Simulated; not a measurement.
**TaBr2: what a guessed cell relaxes into**

The task: take a trial cell of TaBr2 to zero force and stress.

Program: an electronic-structure code. Level of theory: DFT PBE, scalar-relativistic, plane waves, PAW. These are calculated values, not measurements.

1 further run of the same task is left out (it didn't finish).

## 1. The structure to begin with

It takes space group P6/mmm (No. 191, hexagonal). Conventional cell: a = 5.027 Å, b = 5.027 Å, c = 4.557 Å, α = 90.00°, β = 90.00°, γ = 120.00°. Ta (site symmetry 6/mmm) is surrounded by 12 Br at 3.69 Å. Br (site symmetry -6m2) is surrounded by 3 Br at 2.90 Å and 6 Ta at 3.69 Å.

Structure file:

```
CELL_PARAMETERS angstrom
5.02670 0.00000 0.00000
-2.51335 4.35325 0.00000
0.00000 0.00000 4.55676
ATOMIC_POSITIONS crystal
Ta 0.00000 0.00000 0.00000
Br 0.33333 0.66667 0.50000
Br 0.66667 0.33333 0.50000
```

The cell is invented: random cell by space group and Wyckoff sites (P6/mmm, No. 191). Lengths come from tabulated atomic sizes and are only a guess.

## 2. Probe: one point on a coarse mesh

File input.yaml:

```yaml
crystal:
  lattice:
    - [5.02669571, 0.0, 0.0]
    - [-2.51334786, 4.35324618, 0.0]
    - [0.0, 0.0, 4.55676368]
  atoms:
    - { symbol: Ta, position: [0.0, 0.0, 0.0] }
    - { symbol: Br, position: [0.33333333, 0.66666667, 0.5] }
    - { symbol: Br, position: [0.66666667, 0.33333333, 0.5] }
basis:
  ecutwfc: 420
kpoints:
  mp_grid: { grid: [6, 6, 4] }
hamiltonian:
  xc: pbe
scf:
  occupations: { method: gaussian, width: 0.1 }
  lower_state_search: "off"
output:
  forces: true
  stress: true
  eigenvalues: true
```

The run is started by

```sh
dft run input.yaml --threads 1 --pin off --max-ram 2560MiB --backend cpu --events-out ev --progress --plain --runs-dir out
```

Log, shortened:

```text
Warning: RAYON_NUM_THREADS=1 ignored (pool sized by the plan → 1); use --threads N
[...]
Pseudopotentials: kind: paw
Pseudopotential: Ta, paw, valence charge 13, recommended cutoff 420 eV (normal), Ta.paw
Pseudopotential: Br, paw, valence charge 7, recommended cutoff 420 eV (normal), Br.paw
Functional definition: PBE
[...]
Crystal: 3 atoms, lattice volume = 99.713 Å³
Basis set: ecut = 420 eV, 2001 PW (Γ), exchange–correlation on 72×72×64 points (8 copies of the dense FFT grid, shifted against one another)
Bands: 18, of which v1, the nominal top of the filled ones, is band 14 counted from 1 (13 counted from 0)
Symmetry: 24 space group operations
Space group: P6/mmm (ITA 191), of the structure as read, at distance tolerance 4.6e-5 Å
[...]
SCF iter   8: F=-15491.852722 eV  HF=-15491.852722 eV  |F-HF|=4.99e-9  |Δ(HF+E_count)|=   5.32e-7  Δρ=4.60e-6  dr2=2.32e-8  ethr=3.70e-10  ⟨swp⟩=8.3  Hψ=2124  notcnv=0
[...]
SCF converged after 8 iterations
Free energy (F): -15491.852722 eV
[...]
E sigma→0 (E₀):  -15491.828358 eV
Entropy (-TS):   -0.048728 eV (-16.243 meV/atom)
Fermi energy:    5.561049 eV
[...]
--- Forces (eV/Å), atoms counted from 1 ---
  atom   1  Ta     0.00000000     0.00000000     0.00000000
  atom   2  Br    -0.00000000    -0.00000000     0.00000000
  atom   3  Br     0.00000000     0.00000000    -0.00000000
[...]
--- Stress (GPa, compression-positive) ---
        0.126857      -0.000000       0.000000
        0.000000       0.126857       0.000000
        0.000000       0.000000     -14.184861
  P = ⅓ Tr σ = -4.6437 GPa (-46.437 kbar)
--- Band table (eV; the first three rows and the last of 21) ---
[... band rows left out ...]
[...]
```

It took 2.9 s on 1 thread of Arm Neoverse V2, shared host; peak memory 0.35 GiB.

The probe gives pressure -4.6 GPa, largest force 0.00 eV/Å, gap on this mesh none (metal). A guess like this is first relaxed loosely on the coarse mesh.

## 3. Spin check on a coarse mesh

input.yaml, as its differences from that of step 2:

```diff
@@ -6,3 +6,3 @@
   atoms:
-    - { symbol: Ta, position: [0.0, 0.0, 0.0] }
+    - { symbol: Ta, position: [0.0, 0.0, 0.0], spin: 1.0 }
     - { symbol: Br, position: [0.33333333, 0.66666667, 0.5] }
@@ -22 +22,4 @@
   eigenvalues: true
+  populations: true
+magnetization:
+  spin_polarized: true
```

The run is started by

```sh
dft run input.yaml --threads 1 --pin off --max-ram 2560MiB --backend cpu --events-out ev --progress --plain --runs-dir out
```

Log, shortened:

```text
[...]
SCF converged after 12 iterations
Magnetization: 3.1003 μB (15.0502 up, 11.9498 down)
Absolute magnetization: 3.8878 μB (∫|ρ↑−ρ↓|, with the PAW one-centre terms)
Spin contamination: 0.3076 ħ² per cell (⟨S²⟩ above its minimum at these occupations)
Per-site moments (μB) at R_I (Å): [(2.8697488900947734, 1.5219841617384695), (-0.18347302754736675, 1.1971426997687102), (-0.18347302754736675, 1.1971426997687102)]
[...]
        1.920400       0.000000       0.000000
        0.000000       1.920400       0.000000
        0.000000       0.000000     -10.858884
  P = ⅓ Tr σ = -2.3394 GPa (-23.394 kbar)
--- Band table (eV; the first three rows and the last of 42) ---
[... band rows left out ...]
[...]
--- Löwdin populations: 3 sites ---
  site symbol       q [e]    m [muB]
     0     Ta     12.3583     3.5085
     1     Br      7.2496    -0.2236
     2     Br      7.2496    -0.2236
  spilling = 0.005281 (of n_electrons = 27.000000)
```

Run time: 7.7 s. Hardware: 1 thread of Arm Neoverse V2, shared host; peak memory 0.38 GiB.

Site by site:

```
atom  moment in the atom's sphere (μB)  Löwdin electrons
 Ta1                              2.87             12.36
 Br2                             -0.18              7.25
 Br3                             -0.18              7.25
```

The same cell is solved with trial moments on Ta. The largest site moment that stays is 2.87 μB and the cell's total 3.10 μB. The workflow keeps spin only above 0.25 μB on a site, so spin is kept from here on.

(Part 1 of 4 ends here.)
